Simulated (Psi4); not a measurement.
# UB3LYP/def2-TZVPP (density fitting, core potential, sweep point 4) run of InH2SO (SMILES [OH][In][SH])

What is the vertical doublet–quartet gap of InH2SO at UB3LYP/def2-TZVPP (density fitting, core potential, sweep point 4)? 

Program for the calculation: Psi4 1.11.

## Step 1: The molecule

InH2SO: 5 atoms, total charge 0, spin state doublet. SMILES: `[OH][In][SH]`. The shape comes from GFN2-xTB, which is rough for such elements, and wasn't checked as a minimum. This is one conformer, not always the lowest.

Bond lengths: O1–In2 1.995 Å, In2–S3 2.571 Å, O1–H4 0.953 Å, S3–H5 1.323 Å. Angles: O1–In2–S3 98.9°, In2–O1–H4 135.0°, In2–S3–H5 85.5°.

## Step 2: A single-point energy at UB3LYP/def2-TZVPP (density fitting, core potential, sweep point 4)

input.inp

```
memory 1.6 GB

molecule {
  0 2
  O      0.25488626     2.37736995     0.67996125
  In    -1.04292095    -0.79965651     2.24159313
  S     -0.27807320    -3.83011581    -1.47791701
  H      0.52815955     4.06083247     1.25680015
  H      0.53796723    -1.80844900    -2.70045643
  units au
  symmetry c1
}

set {
  reference uks
  puream true
  scf_type df
  dft_radial_points 99
  dft_spherical_points 590
  maxiter 100
}

e_tot, wfn = energy("b3lyp/def2-TZVPP", return_wfn=True)
print_variables()
```

Started as:

```
$ psi4 -i input.inp -o input.out -n 1
```

input.out, cut to the lines that bear on the results:

```text
[...]
    !!!  WARNING: ECP capability is in beta. Please check occupations closely.  !!!
[...]
  Running in c1 symmetry.
[...]
  Nuclear repulsion =  155.516773465981373
[...]
  Multiplicity = 2
[...]
  Nalpha       = 24
  Nbeta        = 23
[...]
    Number of basis functions: 151
[...]
   @DF-UKS iter   1:  -664.45637045668445   -8.29989e-01   7.35137e-03 ADIIS/DIIS
[...]
   @DF-UKS iter  11:  -664.91798482310116   -8.96245e-08   7.69957e-07 DIIS
[...]
   @S^2 Observed:                7.559020214E-01
[...]
    Orbital Energies [Eh]
    ---------------------
    Alpha Occupied:
       1A    -88.847209     2A    -19.108144     3A     -7.924024
       4A     -5.887422     5A     -5.884754     6A     -5.878768
       7A     -4.681145     8A     -3.086433     9A     -3.082508
      10A     -3.078228    11A     -0.963357    12A     -0.777900
      13A     -0.772450    14A     -0.770124    15A     -0.769240
      16A     -0.765615    17A     -0.705459    18A     -0.483303
      19A     -0.396789    20A     -0.351035    21A     -0.319196
      22A     -0.306727    23A     -0.255984    24A     -0.235423
    Alpha Virtual:
      25A     -0.060878    26A     -0.014674    27A     -0.006853
[...]
  @DF-UKS Final Energy:  -664.91798482310116
   => Energetics <=
    Nuclear Repulsion Energy =            155.5167734659813732
    One-Electron Energy =               -1300.8083507696555898
    Two-Electron Energy =                 522.2856175321776391
    DFT Exchange-Correlation Energy =     -41.9120250516044521
    Empirical Dispersion Energy =           0.0000000000000000
    VV10 Nonlocal Energy =                  0.0000000000000000
    Total Energy =                       -664.9179848231011647
[...]
 Multipole Moments:
 ------------------------------------------------------------------------------------
     Multipole            Electronic (a.u.)      Nuclear  (a.u.)        Total (a.u.)
 ------------------------------------------------------------------------------------
 L = 1.  Multiply by 2.5417464519 to convert [e a0] to [Debye]
 Dipole X            :        -12.2225935           11.9790515           -0.2435420
 Dipole Y            :          7.7144695           -7.1928537            0.5216158
 Dipole Z            :         36.2283364          -35.2119131            1.0164233
 Magnitude           :                                                    1.1681233
[...]
```

It took 18 s on 1 thread of Intel Xeon 6975P-C (Granite Rapids), shared host; peak memory 1.2 GiB.

## Step 3: The quartet at the same level

h2inos.in

```
memory 1600 mb

molecule {
  0 4
  O      0.25488626     2.37736995     0.67996125
  In    -1.04292095    -0.79965651     2.24159313
  S     -0.27807320    -3.83011581    -1.47791701
  H      0.52815955     4.06083247     1.25680015
  H      0.53796723    -1.80844900    -2.70045643
  units au
  symmetry c1
}

set {
  basis def2-TZVPP
  reference uks
  puream true
  scf_type df
  dft_radial_points 99
  dft_spherical_points 590
  maxiter 100
}

energy("b3lyp")
```

Started as:

```
$ psi4 -n 1 h2inos.in h2inos.out
```

h2inos.out, cut to the lines that bear on the results:

```text
[...]
    !!!  WARNING: ECP capability is in beta. Please check occupations closely.  !!!
[...]
  Running in c1 symmetry.
[...]
  Nuclear repulsion =  155.516773465981373
[...]
  Multiplicity = 4
[...]
  Nalpha       = 25
  Nbeta        = 22
[...]
    Number of basis functions: 151
[...]
   @DF-UKS iter   1:  -664.21886682368404   -5.92485e-01   7.50045e-03 ADIIS/DIIS
[...]
   @DF-UKS iter  14:  -664.75878508157768   -1.10329e-07   3.51744e-07 DIIS
[...]
   @S^2 Observed:                3.757967055E+00
[...]
    Orbital Energies [Eh]
    ---------------------
    Alpha Occupied:
       1A    -88.950401     2A    -19.116075     3A     -8.025421
       4A     -5.993494     5A     -5.984211     6A     -5.980847
       7A     -4.656594     8A     -3.061401     9A     -3.056429
      10A     -3.055479    11A     -0.971258    12A     -0.811620
      13A     -0.749594    14A     -0.746999    15A     -0.746352
      16A     -0.742404    17A     -0.742098    18A     -0.488303
      19A     -0.471428    20A     -0.381544    21A     -0.375053
      22A     -0.339289    23A     -0.320754    24A     -0.243359
      25A     -0.103925
    Alpha Virtual:
[...]
  @DF-UKS Final Energy:  -664.75878508157768
   => Energetics <=
    Nuclear Repulsion Energy =            155.5167734659813732
    One-Electron Energy =               -1299.5935938723707750
    Two-Electron Energy =                 521.1899041062363267
    DFT Exchange-Correlation Energy =     -41.8718687814247019
    Empirical Dispersion Energy =           0.0000000000000000
    VV10 Nonlocal Energy =                  0.0000000000000000
    Total Energy =                       -664.7587850815776847
[...]
 Multipole Moments:
 ------------------------------------------------------------------------------------
     Multipole            Electronic (a.u.)      Nuclear  (a.u.)        Total (a.u.)
 ------------------------------------------------------------------------------------
 L = 1.  Multiply by 2.5417464519 to convert [e a0] to [Debye]
 Dipole X            :        -11.7970521           11.9790515            0.1819994
 Dipole Y            :          6.8161974           -7.1928537           -0.3766564
 Dipole Z            :         34.5727605          -35.2119131           -0.6391526
 Magnitude           :                                                    0.7638782
[...]
```

It took 21 s on 1 thread of Intel Xeon 6975P-C (Granite Rapids), shared host; peak memory 1.2 GiB.

## Step 4: Outcome

Level: UB3LYP/def2-TZVPP (density fitting, core potential, sweep point 4).

| quantity | value |
| --- | --- |
| doublet: total energy | -664.91798 Eh |
| doublet: dipole moment | 2.97 D |
| doublet: HOMO energy (highest over α and β) | -6.41 eV |
| doublet: LUMO energy (lowest over α and β) | -4.34 eV |
| doublet: ⟨S²⟩ | 0.756 |
| quartet: total energy | -664.75879 Eh |
| quartet: dipole moment | 1.94 D |
| quartet: HOMO energy (highest over α and β) | -2.83 eV |
| quartet: ⟨S²⟩ | 3.758 |
| vertical energy of the quartet above the doublet | 4.332 eV |

**Reading.** At this shape the quartet lies 4.33 eV (100 kcal/mol) above the doublet.
